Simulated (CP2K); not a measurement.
# C2H7Ga (SMILES [CH3][GaH][CH3]) at GFN1-xTB

Aim: the energy change on altering one bond length of C2H7Ga at GFN1-xTB, from 2 runs. 

Program for the calculation: CP2K 2026.2.

4 further runs of the same task are left out: 1 that didn't finish, 3 set aside as unsound or not needed. Runs told in other sessions of the task aren't counted.

## (1) The system as given

The species is C2H7Ga (10 atoms), meant as a singlet with charge 0. SMILES: `[CH3][GaH][CH3]`. Geometry: relaxed at PBE0-D4/def2-TZVP.

Bond lengths: C1–Ga2 1.971 Å, Ga2–C3 1.971 Å, C1–H4 1.096 Å, C1–H5 1.091 Å, C1–H6 1.092 Å, Ga2–H7 1.579 Å, C3–H8 1.096 Å, C3–H9 1.091 Å, C3–H10 1.092 Å. Some angles: C1–Ga2–C3 120.1°, C1–Ga2–H7 120.0°, C3–Ga2–H7 119.9°, Ga2–C1–H4 109.0°, Ga2–C1–H5 112.5°, Ga2–C1–H6 111.5°, Ga2–C3–H8 109.0°, Ga2–C3–H9 112.5°, Ga2–C3–H10 111.5°, H4–C1–H5 107.5°.

## (2) The energy at GFN1-xTB

Contents of mol.inp:

```
&GLOBAL
 PROJECT mol
 RUN_TYPE ENERGY
 PRINT_LEVEL MEDIUM
&END GLOBAL

&FORCE_EVAL
 METHOD QUICKSTEP
 &DFT
  &QS
   METHOD XTB
   EPS_DEFAULT 1.0E-10
   &XTB
    GFN_TYPE 1
    CHECK_ATOMIC_CHARGES F
   &END XTB
  &END QS
  &POISSON
   PERIODIC NONE
   POISSON_SOLVER ANALYTIC
  &END POISSON
  &SCF
   SCF_GUESS ATOMIC
   EPS_SCF 1.0E-06
   MAX_SCF 100
   &DIAGONALIZATION
    ALGORITHM STANDARD
   &END DIAGONALIZATION
   &MIXING
    METHOD BROYDEN_MIXING
    ALPHA 0.3
    NBUFFER 8
   &END MIXING
  &END SCF
  # extra output
  &PRINT
   &MOMENTS
    PERIODIC F
    REFERENCE COM
    MAX_MOMENT 1
   &END MOMENTS
   &MO ON
    ENERGIES T
    OCCUPATION_NUMBERS T
    NDIGITS 6
    &EACH
     QS_SCF 0
    &END EACH
    ADD_LAST NUMERIC
   &END MO
   &HIRSHFELD OFF
   &END HIRSHFELD
  &END PRINT
 &END DFT
 # atoms, cell and kinds
 &SUBSYS
  &CELL
   ABC 13.8 14.1 13.5
   PERIODIC NONE
  &END CELL
  &COORD
   UNIT bohr
   C     -2.0095348     2.1595790    -1.3451071
   Ga     1.2264323     0.5028561    -0.5315800
   C      1.2878484    -2.4972731     1.6759981
   H     -2.8982730     1.1606698    -2.9256740
   H     -1.7676498     4.1267839    -1.9114580
   H     -3.3253511     2.0696281     0.2430188
   H      3.7743500     1.5807559    -1.6489750
   H      1.2995647    -1.8783878     3.6515178
   H      2.9655472    -3.6583208     1.3804449
   H     -0.3960866    -3.6628561     1.4174836
  &END COORD
  &TOPOLOGY
   &CENTER_COORDINATES
   &END CENTER_COORDINATES
  &END TOPOLOGY
 &END SUBSYS
&END FORCE_EVAL
```

Started as:

```
$ OMP_NUM_THREADS=1 cp2k.psmp -i mol.inp -o mol.out
```

The log of the run:

```text
CP2K| version string:                                       CP2K version 2026.2
[...]
 GLOBAL| Method name                                                        CP2K
[...]
 GLOBAL| Run type                                                         ENERGY
[...]
                             - Atoms:                                         10
[...]
                             - Spherical basis functions:                     31
[...]
 Number of electrons:                                                         18
[...]
     1 NoMix/Diag. 0.30E+00    0.0     0.28567663        -9.2754529645 -9.28E+00
[...]
    29 Broy./Diag. 0.30E+00    0.0     0.00000090        -9.2866484594  8.06E-08
  *** SCF run converged in    29 steps ***
[...]
 TB_DIPOLE| Moment [Debye]         -0.35983465      -0.15192447       0.15781426
 TB_DIPOLE| Derivative [a.u.]       0.00000000       0.00000000       0.00000000
[...]
 ENERGY| Total FORCE_EVAL ( QS ) energy [hartree]             -9.286648459408836
[...]
```

Wall time 0.84 s (1 thread of Intel Xeon 6975P-C (Granite Rapids), shared host); peak memory 0.26 GiB.

## (3) The distorted shape, same level

Contents of job.inp:

```
&GLOBAL
  PROJECT_NAME job
  RUN_TYPE ENERGY
  PRINT_LEVEL MEDIUM
&END GLOBAL
&FORCE_EVAL
  METHOD QUICKSTEP
  &DFT
    CHARGE 0
    MULTIPLICITY 1
    &QS
      METHOD XTB
      EPS_DEFAULT 1.0E-10
      &XTB
        GFN_TYPE 1
        CHECK_ATOMIC_CHARGES F
      &END XTB
    &END QS
    &POISSON
      PERIODIC NONE
      POISSON_SOLVER ANALYTIC
    &END POISSON
    # SCF settings
    &SCF
      SCF_GUESS ATOMIC
      EPS_SCF 1.0E-06
      MAX_SCF 100
      &DIAGONALIZATION
        ALGORITHM STANDARD
      &END DIAGONALIZATION
      &MIXING
        METHOD BROYDEN_MIXING
        ALPHA 0.3
        NBUFFER 8
      &END MIXING
    &END SCF
    # extra output
    &PRINT
      &MOMENTS
        PERIODIC F
        REFERENCE COM
        MAX_MOMENT 1
      &END MOMENTS
      &MO ON
        ENERGIES T
        OCCUPATION_NUMBERS T
        NDIGITS 6
        &EACH
          QS_SCF 0
        &END EACH
        ADD_LAST NUMERIC
      &END MO
      &HIRSHFELD OFF
      &END HIRSHFELD
    &END PRINT
  &END DFT
  # atoms, cell and kinds
  &SUBSYS
    # vacuum box
    &CELL
      ABC [angstrom] 13.8 14.1 13.9
      PERIODIC NONE
    &END CELL
    &COORD
      UNIT bohr
      C     -1.5651505     2.6590506    -0.5547952
      Ga     1.6708165     1.0023277     0.2587319
      C      1.7322326    -1.9978015     2.4663099
      H     -2.8982730     1.1606698    -2.9256740
      H     -1.3232656     4.6262555    -1.1211462
      H     -2.8809668     2.5690997     1.0333306
      H      4.2187342     2.0802275    -0.8586632
      H      1.7439489    -1.3789161     4.4418296
      H      3.4099314    -3.1588492     2.1707567
      H      0.0482976    -3.1633845     2.2077954
    &END COORD
    &TOPOLOGY
      &CENTER_COORDINATES
      &END CENTER_COORDINATES
    &END TOPOLOGY
  &END SUBSYS
&END FORCE_EVAL
```

Started as:

```
$ OMP_NUM_THREADS=1 cp2k.psmp job.inp > job.out
```

The log of the run:

```text
CP2K| version string:                                       CP2K version 2026.2
[...]
 GLOBAL| Method name                                                        CP2K
[...]
 GLOBAL| Run type                                                         ENERGY
[...]
                             - Atoms:                                         10
[...]
                             - Spherical basis functions:                     31
[...]
 Number of electrons:                                                         18
[...]
     1 NoMix/Diag. 0.30E+00    0.0     0.23951309        -9.2114349527 -9.21E+00
[...]
    27 Broy./Diag. 0.30E+00    0.0     0.00000043        -9.2199114817  5.26E-07
  *** SCF run converged in    27 steps ***
[...]
 TB_DIPOLE| Moment [Debye]         -0.41960200       0.03202141       0.28641169
 TB_DIPOLE| Derivative [a.u.]       0.00000000       0.00000000       0.00000000
[...]
 ENERGY| Total FORCE_EVAL ( QS ) energy [hartree]             -9.219911481662654
[...]
```

Wall time 0.82 s (1 thread of Intel Xeon 6975P-C (Granite Rapids), shared host); peak memory 0.26 GiB.

## (4) Results

Level: GFN1-xTB.

```
                                                         quantity         value
                                        first shape: total energy   -9.28665 Eh
           first shape: dipole moment (from atomic charges alone)        0.42 D
                                         first shape: HOMO energy     -11.07 eV
                                   first shape: dispersion energy  -5.89 kJ/mol
                                    distorted shape: total energy   -9.21991 Eh
       distorted shape: dipole moment (from atomic charges alone)        0.51 D
                                     distorted shape: HOMO energy     -11.16 eV
                               distorted shape: dispersion energy  -6.54 kJ/mol
energy change with the C1–H4 bond stretched from 1.096 to 1.643 Å      1.816 eV
```

What this shows: One bond (distorted shape) is far stretched, which a spin-restricted single reference describes badly. With the C1–H4 bond stretched from 1.096 to 1.643 Å the energy rises by 1.82 eV (175 kJ/mol). The first shape isn't relaxed at this level, so the change isn't measured from a minimum. A restricted reference can't describe the breaking bond well at this length. The dipole (first shape) comes from point charges on the atoms alone, without atomic dipoles, so it is partial. The dipole (distorted shape) comes from point charges on the atoms alone, without atomic dipoles, so it is partial.
